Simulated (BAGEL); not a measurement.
# A workflow on C2H6Se (SMILES C[Se]C)

Aim: the energy (HF/def2-SVP), then a single-point energy (NEVPT2(2,2)/def2-SVP) of C2H6Se. 

The results are computed with BAGEL 1.2.2.

## Step 1: The structure to begin with

The species is C2H6Se (9 atoms), meant as a singlet with charge 0. SMILES: `C[Se]C`. The coordinates come from a PBE0-D4/def2-TZVP relaxation.

Bond lengths: C1–Se2 1.940 Å, Se2–C3 1.940 Å, C1–H4 1.090 Å, C1–H5 1.089 Å, C1–H6 1.090 Å, C3–H7 1.090 Å, C3–H8 1.090 Å, C3–H9 1.089 Å. Some angles: C1–Se2–C3 96.9°, Se2–C1–H4 110.4°, Se2–C1–H5 107.0°, Se2–C1–H6 110.4°, Se2–C3–H7 110.4°, Se2–C3–H8 110.4°, Se2–C3–H9 107.0°, H4–C1–H5 109.3°, H4–C1–H6 110.4°, H5–C1–H6 109.3°.

## Step 2: A single-point energy at HF/def2-SVP (density fitting with svp-jkfit) (run 1)

input.json

```json
{ "bagel": [

{
  "title": "molecule",
  "basis": "svp",
  "df_basis": "svp-jkfit",
  "angstrom": true,
  "geometry": [
    { "atom": "C", "xyz": [   -0.594400,    0.668400,   -1.138000 ] },
    { "atom": "Se", "xyz": [    1.137100,    0.569700,   -0.268200 ] },
    { "atom": "C", "xyz": [    0.625700,   -0.672800,    1.131400 ] },
    { "atom": "H", "xyz": [   -0.892600,   -0.313800,   -1.503200 ] },
    { "atom": "H", "xyz": [   -0.489400,    1.349300,   -1.982000 ] },
    { "atom": "H", "xyz": [   -1.343000,    1.060700,   -0.450400 ] },
    { "atom": "H", "xyz": [   -0.158200,   -0.242200,    1.753800 ] },
    { "atom": "H", "xyz": [    0.291600,   -1.615500,    0.699100 ] },
    { "atom": "H", "xyz": [    1.511500,   -0.850200,    1.740300 ] }
  ]
},
{
  "title": "hf"
},
{
  "title": "print",
  "file": "orbitals.molden",
  "orbitals": true
}

]}
```

Started as:

```console
$ BAGEL_NUM_THREADS=1 BAGEL input.json > input.out
```

The log of the run:

```text
* using 1 threads per process

  ===============================================================
  ===============================================================

  *** Geometry ***

  { "atom" : "C", "xyz" : [     -1.123253,      1.263093,     -2.150508 ] },
  { "atom" : "Se", "xyz" : [      2.148808,      1.076577,     -0.506825 ] },
  { "atom" : "C", "xyz" : [      1.182402,     -1.271408,      2.138036 ] },
  { "atom" : "H", "xyz" : [     -1.686770,     -0.592996,     -2.840636 ] },
  { "atom" : "H", "xyz" : [     -0.924832,      2.549807,     -3.745437 ] },
  { "atom" : "H", "xyz" : [     -2.537902,      2.004433,     -0.851133 ] },
  { "atom" : "H", "xyz" : [     -0.298955,     -0.457692,      3.314202 ] },
  { "atom" : "H", "xyz" : [      0.551044,     -3.052853,      1.321108 ] },
  { "atom" : "H", "xyz" : [      2.856321,     -1.606645,      3.288690 ] },

  Number of auxiliary basis functions:      524

  Since a DF basis is specified, we compute 2- and 3-index integrals:
    o Being stored without compression. Storage requirement is 0.034 GB

  Number of basis functions:       90
  Number of electrons      :       52

    * METHOD: MOLECULE                             0.31

  *** RHF ***

  === Nuclear Repulsion ===
   187.0688995573

      * DIIS with orbital gradients will be used.

  === RHF iteration (svp) ===
      0      -2478.61969635          0.01151599           0.11
      1      -2478.69549251          0.00504941           0.11
      2      -2478.70832447          0.00121697           0.11
      3      -2478.70941751          0.00019388           0.11
      4      -2478.70943960          0.00005121           0.11
      5      -2478.70944165          0.00001292           0.11
      6      -2478.70944185          0.00000413           0.11
      7      -2478.70944187          0.00000085           0.11
      8      -2478.70944187          0.00000019           0.11
      9      -2478.70944187          0.00000010           0.11
     10      -2478.70944187          0.00000002           0.11
     11      -2478.70944187          0.00000000           0.11
    * SCF iteration converged.

    * Permanent dipole moment:
           (    0.547344,     0.279082,    -0.129279) a.u.

    * METHOD: HF                                   1.59

    * METHOD: PRINT                                0.02

  ===============================================================
```

Run time: 2.1 s. Hardware: 1 thread of Arm Neoverse V1, shared host; peak memory 0.14 GiB.

## Step 3: A single-point energy at NEVPT2(2,2)/def2-SVP (density fitting with svp-jkfit, 2 states averaged) (run 2)

calc.json

```json
{ "bagel": [

{
  "title": "molecule",
  "basis": "svp",
  "df_basis": "svp-jkfit",
  "angstrom": "true",
  "geometry": [
    { "atom": "C", "xyz": [      -0.594400,       0.668400,      -1.138000 ] },
    { "atom": "Se", "xyz": [       1.137100,       0.569700,      -0.268200 ] },
    { "atom": "C", "xyz": [       0.625700,      -0.672800,       1.131400 ] },
    { "atom": "H", "xyz": [      -0.892600,      -0.313800,      -1.503200 ] },
    { "atom": "H", "xyz": [      -0.489400,       1.349300,      -1.982000 ] },
    { "atom": "H", "xyz": [      -1.343000,       1.060700,      -0.450400 ] },
    { "atom": "H", "xyz": [      -0.158200,      -0.242200,       1.753800 ] },
    { "atom": "H", "xyz": [       0.291600,      -1.615500,       0.699100 ] },
    { "atom": "H", "xyz": [       1.511500,      -0.850200,       1.740300 ] }
  ]
},

{ "title": "hf" },

{
  "title": "nevpt2",
  "nstate": 2,
  "nact": 2,
  "nclosed": 25,
  "nspin": 0,
  "active": [20, 34],
  "maxiter": 200,
  "natocc": "true",
  "ncore": 11,
  "istate": 0
}

]}
```

Started as:

```console
$ BAGEL_NUM_THREADS=1 BAGEL calc.json > calc.out
```

The log of the run:

```text
* using 1 threads per process

  ===============================================================
  ===============================================================

  *** Geometry ***

  { "atom" : "C", "xyz" : [     -1.123253,      1.263093,     -2.150508 ] },
  { "atom" : "Se", "xyz" : [      2.148808,      1.076577,     -0.506825 ] },
  { "atom" : "C", "xyz" : [      1.182402,     -1.271408,      2.138036 ] },
  { "atom" : "H", "xyz" : [     -1.686770,     -0.592996,     -2.840636 ] },
  { "atom" : "H", "xyz" : [     -0.924832,      2.549807,     -3.745437 ] },
  { "atom" : "H", "xyz" : [     -2.537902,      2.004433,     -0.851133 ] },
  { "atom" : "H", "xyz" : [     -0.298955,     -0.457692,      3.314202 ] },
  { "atom" : "H", "xyz" : [      0.551044,     -3.052853,      1.321108 ] },
  { "atom" : "H", "xyz" : [      2.856321,     -1.606645,      3.288690 ] },

  Number of auxiliary basis functions:      524

  Since a DF basis is specified, we compute 2- and 3-index integrals:
    o Being stored without compression. Storage requirement is 0.034 GB

  Number of basis functions:       90
  Number of electrons      :       52

    * METHOD: MOLECULE                             0.31

  *** RHF ***

  === Nuclear Repulsion ===
   187.0688995573

      * DIIS with orbital gradients will be used.

  === RHF iteration (svp) ===
      0      -2478.61969635          0.01151599           0.11
      1      -2478.69549251          0.00504941           0.11
      2      -2478.70832447          0.00121697           0.11
      3      -2478.70941751          0.00019388           0.11
      4      -2478.70943960          0.00005121           0.11
      5      -2478.70944165          0.00001292           0.11
      6      -2478.70944185          0.00000413           0.11
      7      -2478.70944187          0.00000085           0.11
      8      -2478.70944187          0.00000019           0.11
      9      -2478.70944187          0.00000010           0.11
     10      -2478.70944187          0.00000002           0.11
     11      -2478.70944187          0.00000000           0.11
    * SCF iteration converged.

    * Permanent dipole moment:
           (    0.547344,     0.279082,    -0.129279) a.u.

    * METHOD: HF                                   1.60

    * freezing 11 orbitals
  ---------------------------
      CASSCF calculation
  ---------------------------

    ==== Active orbitals : =====
         Orbital 20
         Orbital 34
    ============================

    * nstate   :      2
    * nclosed  :     25
    * nact     :      2
    * nvirt    :     63
  === CASSCF iteration (svp) ===

    * Using the second-order algorithm

      0  0     -2478.70972645     4.06e-03      0.03
      0  1     -2478.02654177     0.00e+00      0.03

      1  0     -2478.70727649     4.60e-05      0.82
      1  1     -2478.03403660     0.00e+00      0.82

      2  0     -2478.70725743     2.63e-06      0.78
      2  1     -2478.03405089     0.00e+00      0.78

      3  0     -2478.70725828     1.71e-09      0.80
      3  1     -2478.03405004     0.00e+00      0.80

    * Second-order optimization converged. *

     guess   0:   closed 1.                   open ..
     guess   1:   closed ..                   open 11

  === FCI iteration ===

      0  0     -2478.70697268     9.92e-03      0.00
      0  1     -2478.03405004     1.34e-07      0.00

      1  0 *   -2478.70725828     4.71e-12      0.00
      1  1 *   -2478.03405004     1.32e-16      0.00

     * ci vector, state   0, <S^2> = 0.0000
       2.     0.9998963768

     * ci vector, state   1, <S^2> = 0.0000
       ba     0.7071067809
       ab     0.7071067809

  === DF-NEVPT2 calculation ===

    * 3-index integral transformation done
    * assembly done

      NEVPT2 state 0 correlation energy:   -0.5351256548      0.24

          (+0)     -0.4407540877
          (+0)'    -0.0109567478
          (+1)     -0.0116235367
          (+1)'    -0.0004365909
          (+2)     -0.0004623129
          (-1)     -0.0646906570
          (-1)'    -0.0007916472
          (-2)     -0.0054100745

      NEVPT2 state 0 total energy:       -2479.2423839357

    * METHOD: NEVPT2                               3.13

  ===============================================================
```

It took 5.4 s on 1 thread of Arm Neoverse V1, shared host; peak memory 0.14 GiB.

## Step 4: What came out

```
                                     quantity           value
             run 1, HF/def2-SVP: total energy  -2478.70944 Eh
            run 1, HF/def2-SVP: dipole moment          1.60 D
              run 1, HF/def2-SVP: HOMO energy        -8.56 eV
              run 1, HF/def2-SVP: LUMO energy         4.37 eV
            run 1, HF/def2-SVP: HOMO–LUMO gap        12.93 eV
run 2, NEVPT2(2,2)/def2-SVP: energy of root 0  -2479.24238 Eh
```
